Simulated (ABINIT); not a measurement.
# CuCl2 (Fm-3m) in ABINIT: single point with LDA-PZ

Aim: the single point of CuCl2 with LDA-PZ.

All numbers are computed with ABINIT 10.8.3 (patched build); they aren't measurements. Logs are shortened: lines on timing, memory, paths and dates and some standing lists are left out, and cuts for length are marked. The log counts tension as positive stress, the text compression.

**1. The crystal as given**

The structure is cubic, space group Fm-3m (No. 225). Conventional cell: a = 6.088 Å, b = 6.088 Å, c = 6.088 Å, α = 90.00°, β = 90.00°, γ = 90.00°. Cu (site symmetry m-3m) has 8 Cl at 2.64 Å as nearest neighbours. Cl (site symmetry -43m) is surrounded by 4 Cu at 2.64 Å.

Measurements of this composition are mostly on another form, of space group No. 12.

**2. Single point, LDA-PZ**

run.abi

```
# Pseudopotentials
pp_dirpath "./"
pseudos "Cu.upf, Cl.upf"

# Structure
acell 3*1.0
rprim
     0.0000000000     5.7521121040     5.7521121040
     5.7521121040     0.0000000000     5.7521121040
     5.7521121040     5.7521121040     0.0000000000
ntypat 2
znucl 29 17
natom 3
typat 1 2 2
xred
     0.0000000000     0.0000000000     0.0000000000
     0.2500000000     0.2500000000     0.2500000000
     0.7500000000     0.7500000000     0.7500000000

# Plane-wave basis
ecut 50.0

# k points
kptopt 1
ngkpt 6 6 6
nshiftk 1
shiftk 0.0 0.0 0.0

# Exchange and correlation
ixc 2

# Bands and occupations
nband 21
occopt 3
tsmear 0.00183747

# SCF cycle
nstep 100
tolvrs 1.0e-10

# Output
iomode 3
prtwf 0
prtden 0
prteig 0
prtebands 0
prtvol 2
```

Potentials or basis: PseudoDojo NC SR LDA v0.4 stringent.

Command:

```bash
abinit run.abi > log 2>&1
```

run.abo:

```text
.Version 10.8.3 of ABINIT
 Symmetries : space group Fm -3 m (#225); Bravais cF (face-center cubic)
================================================================================
 Values of the parameters that define the memory need of the present run
     intxc =       0    ionmov =       0      iscf =       7    lmnmax =       6
     lnmax =       6     mgfft =      54  mpssoang =       3    mqgrid =    3001
     natom =       3  nloc_mem =       1    nspden =       1   nspinor =       1
    nsppol =       1      nsym =      48    n1xccc =    2501    ntypat =       2
    occopt =       3   xclevel =       1
       mpw =        6460          nfft =      157464          nkpt =          16
================================================================================
================================================================================

--------------------------------------------------------------------------------
------------- Echo of variables that govern the present computation ------------
--------------------------------------------------------------------------------
 -outvars: echo values of preprocessed input variables --------
            acell      1.0000000000E+00  1.0000000000E+00  1.0000000000E+00 Bohr
              amu      6.35460000E+01  3.54527000E+01
             ecut      5.00000000E+01 Hartree
              ixc           2
         kptrlatt        6    0    0      0    6    0      0    0    6
          kptrlen      4.88082897E+01
            natom           3
            nband          21
            ngfft          54      54      54
             nkpt          16
            nstep         100
             nsym          48
           ntypat           2
           occopt           3
           prtden           0
        prtebands           0
           prteig           0
           prtvol           2
            prtwf           0
            rprim      0.0000000000E+00  5.7521121040E+00  5.7521121040E+00
                       5.7521121040E+00  0.0000000000E+00  5.7521121040E+00
                       5.7521121040E+00  5.7521121040E+00  0.0000000000E+00
          spgroup         225
           tolvrs      1.00000000E-10
           tsmear      1.83747000E-03 Hartree
            typat      1  2  2
           xangst      0.0000000000E+00  0.0000000000E+00  0.0000000000E+00
                       1.5219433190E+00  1.5219433190E+00  1.5219433190E+00
                       4.5658299569E+00  4.5658299569E+00  4.5658299569E+00
            xcart      0.0000000000E+00  0.0000000000E+00  0.0000000000E+00
                       2.8760560520E+00  2.8760560520E+00  2.8760560520E+00
                       8.6281681560E+00  8.6281681560E+00  8.6281681560E+00
             xred      0.0000000000E+00  0.0000000000E+00  0.0000000000E+00
                       2.5000000000E-01  2.5000000000E-01  2.5000000000E-01
                       7.5000000000E-01  7.5000000000E-01  7.5000000000E-01
            znucl       29.00000   17.00000

================================================================================

 chkinp: Checking input parameters for consistency.

================================================================================
== DATASET  1 ==================================================================

--- !DatasetInfo
iteration_state: {dtset: 1, }
dimensions: {natom: 3, nkpt: 16, mband: 21, nsppol: 1, nspinor: 1, nspden: 1, mpw: 6460, }
cutoff_energies: {ecut:  50.0, pawecutdg:  -1.0, }
electrons: {nelect:   3.30000000E+01, charge:   0.00000000E+00, occopt:   3.00000000E+00, tsmear:   1.83747000E-03, }
meta: {optdriver: 0, ionmov: 0, optcell: 0, iscf: 7, paral_kgb: 0, }
...

 Exchange-correlation functional for the present dataset will be:
  LDA: Perdew-Zunger-Ceperley-Alder - ixc=2
  J.P.Perdew and A.Zunger, PRB 23, 5048 (1981)

 Real(R)+Recip(G) space primitive vectors, cartesian coordinates (Bohr,Bohr^-1):
 R(1)=  0.0000000  5.7521121  5.7521121  G(1)= -0.0869246  0.0869246  0.0869246
 R(2)=  5.7521121  0.0000000  5.7521121  G(2)=  0.0869246 -0.0869246  0.0869246
 R(3)=  5.7521121  5.7521121  0.0000000  G(3)=  0.0869246  0.0869246 -0.0869246
 Unit cell volume ucvol=  3.8063789E+02 bohr^3
 Angles (23,13,12)=  6.00000000E+01  6.00000000E+01  6.00000000E+01 degrees

 getcut: wavevector=  0.0000  0.0000  0.0000  ngfft=  54  54  54
         ecut(hartree)=     50.000   => boxcut(ratio)=   2.08617

[... 149 lines left out ...]
  4.67E-17 5.48E-17 6.97E-17 1.05E-10 1.49E-05
  -0.3333  0.3333  0.1667    1  1.55848E-12 kpt; spin; max resid(k); each band:
  6.16E-17 3.27E-17 3.55E-17 1.67E-17 2.28E-18 2.50E-18 1.62E-17 9.51E-18
  2.56E-17 1.87E-17 4.32E-17 4.74E-17 4.39E-17 4.12E-17 4.75E-17 3.78E-17
  4.13E-17 5.40E-17 7.73E-17 7.48E-15 1.56E-12
  -0.3333  0.5000  0.1667    1  1.44431E-16 kpt; spin; max resid(k); each band:
  6.08E-17 3.27E-17 3.42E-17 1.63E-17 2.92E-18 1.65E-18 1.59E-17 7.97E-18
  1.07E-17 3.83E-17 4.03E-17 2.74E-17 3.47E-17 3.42E-17 4.63E-17 1.16E-18
  3.68E-17 5.64E-17 3.16E-17 4.62E-17 1.44E-16
 reduced coordinates (array xred) for    3 atoms
       0.000000000000      0.000000000000      0.000000000000
       0.250000000000      0.250000000000      0.250000000000
       0.750000000000      0.750000000000      0.750000000000
 rms dE/dt=  1.4978E-30; max dE/dt=  4.2073E-30; dE/dt below (all hartree)
    1       0.000000000000      0.000000000000      0.000000000000
    2       0.000000000000      0.000000000000      0.000000000000
    3       0.000000000000      0.000000000000      0.000000000000

 cartesian coordinates (angstrom) at end:
    1      0.00000000000000     0.00000000000000     0.00000000000000
    2      1.52194331896555     1.52194331896555     1.52194331896555
    3      4.56582995689665     4.56582995689665     4.56582995689665

 cartesian forces (hartree/bohr) at end:
    1      0.00000000000000    -0.00000000000000     0.00000000000000
    2      0.00000000000000    -0.00000000000000     0.00000000000000
    3     -0.00000000000000     0.00000000000000    -0.00000000000000
 frms,max,avg= 1.5084941E-31 1.9809519E-31   0.000E+00  0.000E+00  0.000E+00 h/b

 cartesian forces (eV/Angstrom) at end:
    1      0.00000000000000    -0.00000000000000     0.00000000000000
    2      0.00000000000000    -0.00000000000000     0.00000000000000
    3     -0.00000000000000     0.00000000000000    -0.00000000000000
 frms,max,avg= 7.7569886E-30 1.0186464E-29   0.000E+00  0.000E+00  0.000E+00 e/A
 length scales=  1.000000000000  1.000000000000  1.000000000000 bohr
              =  0.529177210544  0.529177210544  0.529177210544 angstroms
 Fermi (or HOMO) energy (hartree) =   0.12135   Average Vxc (hartree)=  -0.38915
 Eigenvalues (hartree) for nkpt=  16  k points:
 kpt#   1, nband= 21, wtk=  0.00463, kpt=  0.0000  0.0000  0.0000 (reduced coord)
  -3.93967   -2.39068   -2.39068   -2.39068   -0.45473   -0.36443   -0.03269   -0.03269
  -0.03269    0.06707    0.06707    0.07648    0.07648    0.07648    0.10819    0.10819
   0.10819    0.21893    0.32619    0.32619    0.32619
      occupation numbers for kpt#   1
   2.00000    2.00000    2.00000    2.00000    2.00000    2.00000    2.00000    2.00000
   2.00000    2.00000    2.00000    2.00000    2.00000    2.00000    1.99845    1.99845
   1.99845    0.00000    0.00000    0.00000    0.00000
 kpt#   2, nband= 21, wtk=  0.03704, kpt=  0.1667  0.0000  0.0000 (reduced coord)
  -3.93967   -2.39068   -2.39068   -2.39068   -0.44892   -0.37096   -0.02877   -0.02877
  -0.02546    0.04483    0.05359    0.05359    0.07719    0.07719    0.10253    0.10869
   0.10869    0.25008    0.33755    0.34502    0.34502
      occupation numbers for kpt#   2
   2.00000    2.00000    2.00000    2.00000    2.00000    2.00000    2.00000    2.00000
   2.00000    2.00000    2.00000    2.00000    2.00000    2.00000    1.99993    1.99796
   1.99796    0.00000    0.00000    0.00000    0.00000
 kpt#   3, nband= 21, wtk=  0.03704, kpt=  0.3333  0.0000  0.0000 (reduced coord)
[... 96 lines left out ...]
  -3.93967   -2.39068   -2.39068   -2.39068   -0.40845   -0.40791   -0.07378   -0.05589
   0.00192    0.00852    0.04346    0.06915    0.07058    0.07478    0.08460    0.11102
   0.12694    0.28336    0.39132    0.44557    0.45814
      occupation numbers for kpt#  15
   2.00000    2.00000    2.00000    2.00000    2.00000    2.00000    2.00000    2.00000
   2.00000    2.00000    2.00000    2.00000    2.00000    2.00000    2.00000    1.99280
   0.09100    0.00000    0.00000    0.00000    0.00000
 kpt#  16, nband= 21, wtk=  0.05556, kpt= -0.3333  0.5000  0.1667 (reduced coord)
  -3.93967   -2.39068   -2.39068   -2.39068   -0.41390   -0.40015   -0.08933   -0.05753
  -0.01786    0.02801    0.04318    0.07058    0.07382    0.07794    0.09931    0.11047
   0.13522    0.26576    0.40176    0.42110    0.47451
      occupation numbers for kpt#  16
   2.00000    2.00000    2.00000    2.00000    2.00000    2.00000    2.00000    2.00000
   2.00000    2.00000    2.00000    2.00000    2.00000    2.00000    1.99999    1.99464
   0.00106    0.00000    0.00000    0.00000    0.00000
 Total charge density [el/Bohr^3]
)     Maximum=    4.8114E+00  at reduced coord.    0.0556    0.9444    0.9815
)Next maximum=    4.8114E+00  at reduced coord.    0.0185    0.9444    0.9815
)     Minimum=    1.0221E-03  at reduced coord.    0.5000    0.5000    0.5000
)Next minimum=    1.0353E-03  at reduced coord.    0.5000    0.5000    0.4815
   Integrated=    3.3000E+01

--- !EnergyTerms
iteration_state     : {dtset: 1, }
comment             : Components of total free energy in Hartree
kinetic             :  1.03613976499285E+02
hartree             :  9.10137857339127E+01
xc                  : -3.26752630173362E+01
Ewald energy        : -1.14648124162680E+02
psp_core            :  3.32498563242532E+00
local_psp           : -2.44302446815693E+02
non_local_psp       : -3.22401820473794E+01
internal            : -2.25913268177466E+02
'-kT*entropy'       : -1.30136810763853E-03
total_energy        : -2.25914569545574E+02
total_energy_eV     : -6.14744861049915E+03
band_energy         : -2.30309859259432E+01
...

 Cartesian components of stress tensor (hartree/bohr^3)
  sigma(1 1)=  1.51917617E-04  sigma(3 2)=  0.00000000E+00
  sigma(2 2)=  1.51917617E-04  sigma(3 1)=  0.00000000E+00
  sigma(3 3)=  1.51917617E-04  sigma(2 1)=  0.00000000E+00

-Cartesian components of stress tensor (GPa)         [Pressure= -4.4696E+00 GPa]
- sigma(1 1)=  4.46957059E+00  sigma(3 2)=  0.00000000E+00
- sigma(2 2)=  4.46957059E+00  sigma(3 1)=  0.00000000E+00
- sigma(3 3)=  4.46957059E+00  sigma(2 1)=  0.00000000E+00

== END DATASET(S) ==============================================================
================================================================================

 -outvars: echo values of variables after computation  --------
            acell      1.0000000000E+00  1.0000000000E+00  1.0000000000E+00 Bohr
           etotal     -2.2591456955E+02
            fcart      1.6761900867E-31 -1.6761900867E-31  1.6761900867E-31
                       3.0476183394E-32 -3.0476183394E-32  3.0476183394E-32
                      -1.9809519206E-31  1.9809519206E-31 -1.9809519206E-31
            rprim      0.0000000000E+00  5.7521121040E+00  5.7521121040E+00
                       5.7521121040E+00  0.0000000000E+00  5.7521121040E+00
                       5.7521121040E+00  5.7521121040E+00  0.0000000000E+00
           strten      1.5191761662E-04  1.5191761662E-04  1.5191761662E-04
                       0.0000000000E+00  0.0000000000E+00  0.0000000000E+00
           xangst      0.0000000000E+00  0.0000000000E+00  0.0000000000E+00
                       1.5219433190E+00  1.5219433190E+00  1.5219433190E+00
                       4.5658299569E+00  4.5658299569E+00  4.5658299569E+00
             xred      0.0000000000E+00  0.0000000000E+00  0.0000000000E+00
                       2.5000000000E-01  2.5000000000E-01  2.5000000000E-01
                       7.5000000000E-01  7.5000000000E-01  7.5000000000E-01
 Calculation completed.
```

Wall time 2.2 min (1 thread of Intel Xeon 6975P-C (Granite Rapids), shared host); peak memory 0.12 GiB.

Results:

* Free energy: -6147.4486 eV
* Pressure: -4.5 GPa
* Band gap on the k mesh: none (metal or under the smearing width)
* Valence electrons inside the program's atomic spheres: Cu 17.18; Cl 4.97

Caveat: an odd number of electrons without spin polarisation forces a metal; a magnetic or distorted state may lie lower; the run has no spin polarisation; semilocal functionals often make such compounds metallic where correlation or magnetic order opens a gap, which also shifts bond lengths.
